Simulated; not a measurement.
# Si3MoPt2: what a guessed cell relaxes into

Aim: relax a trial structure of Si3MoPt2 and see where it ends.

Method: DFT PBE, scalar-relativistic, plane waves, PAW.

## 1. The starting structure

It takes space group Fmmm (No. 69, orthorhombic). The conventional cell has a = 5.822 Å, b = 6.825 Å, c = 11.311 Å, α = 90.00°, β = 90.00°, γ = 90.00°. Si (site symmetry mm2) is surrounded by 4 Pt at 2.25 Å and 1 Mo at 2.61 Å. Si (site symmetry mmm) is surrounded by 2 Mo at 2.91 Å. Mo (site symmetry mmm) has 4 Si at 2.61 to 2.91 Å as nearest neighbours. Pt (site symmetry 222) has 4 Si at 2.25 Å as nearest neighbours.

Structure file:

```cif
data_structure
_symmetry_space_group_name_H-M 'Fmmm'
_symmetry_Int_Tables_number 69
_cell_length_a 5.8224
_cell_length_b 6.8246
_cell_length_c 11.3109
_cell_angle_alpha 90.000
_cell_angle_beta 90.000
_cell_angle_gamma 90.000
_cell_volume 449.44
loop_
_atom_site_label
_atom_site_type_symbol
_atom_site_symmetry_multiplicity
_atom_site_Wyckoff_symbol
_atom_site_fract_x
_atom_site_fract_y
_atom_site_fract_z
_atom_site_occupancy
Si1 Si 8 i 0.00000 0.00000 0.26934 1
Si2 Si 4 a 0.00000 0.00000 0.00000 1
Mo1 Mo 4 b 0.50000 0.00000 0.00000 1
Pt1 Pt 8 f 0.75000 0.75000 0.25000 1
```

The cell is invented: random cell by space group and Wyckoff sites (Fmmm, No. 69). Lengths come from tabulated atomic sizes and are only a guess.

## 2. Probe: one point on a coarse mesh

The input, input.yaml:

```yaml
crystal:
  lattice:
    - [0.0, 3.41229228, 5.65544244]
    - [2.91119228, 0.0, 5.65544244]
    - [2.91119228, 3.41229228, 0.0]
  atoms:
    - { symbol: Si, position: [0.26934046, 0.26934046, 0.73065954] }
    - { symbol: Si, position: [0.73065954, 0.73065954, 0.26934046] }
    - { symbol: Si, position: [0.0, 0.0, 0.0] }
    - { symbol: Mo, position: [0.5, 0.5, 0.5] }
    - { symbol: Pt, position: [0.25, 0.25, 0.25] }
    - { symbol: Pt, position: [0.75, 0.75, 0.75] }
basis:
  ecutwfc: 420
kpoints:
  mp_grid: { grid: [4, 4, 4] }
hamiltonian:
  xc: pbe
scf:
  occupations: { method: gaussian, width: 0.1 }
  lower_state_search: "off"
output:
  forces: true
  stress: true
  eigenvalues: true
```

Run with:

```console
dft run input.yaml --threads 1 --pin off --max-ram 2560MiB --backend cpu --events-out ev --progress --plain --runs-dir out
```

The log of the run, shortened:

```text
[...]
SCF converged after 7 iterations
Free energy (F): -31904.302821 eV
[...]
E sigma→0 (E₀):  -31904.292003 eV
Entropy (-TS):   -0.021635 eV (-3.606 meV/atom)
Fermi energy:    12.722344 eV
[...]
--- Forces (eV/Å), atoms counted from 1 ---
  atom   1  Si     0.00000000     0.00000000     1.80046043
  atom   2  Si     0.00000000     0.00000000    -1.80046043
  atom   3  Si     0.00000000     0.00000000     0.00000000
  atom   4  Mo     0.00000000     0.00000000     0.00000000
  atom   5  Pt     0.00000000     0.00000000     0.00000000
  atom   6  Pt     0.00000000     0.00000000     0.00000000
[...]
--- Stress (GPa, compression-positive) ---
       11.020446       0.000000       0.000000
        0.000000      30.629814       0.000000
        0.000000       0.000000      -9.936533
  P = ⅓ Tr σ = 10.5712 GPa (105.712 kbar)
--- Band table (eV; the first three rows and the last of 18) ---
[...]
```

Wall time 4.8 s (1 thread of Arm Neoverse V2, shared host); peak memory 0.4 GiB.

Read-out: pressure 10.6 GPa, largest force 1.80 eV/Å, gap on this mesh none (metal). A guess like this is first relaxed loosely on the coarse mesh.

(Part 1 of 3 ends here.)
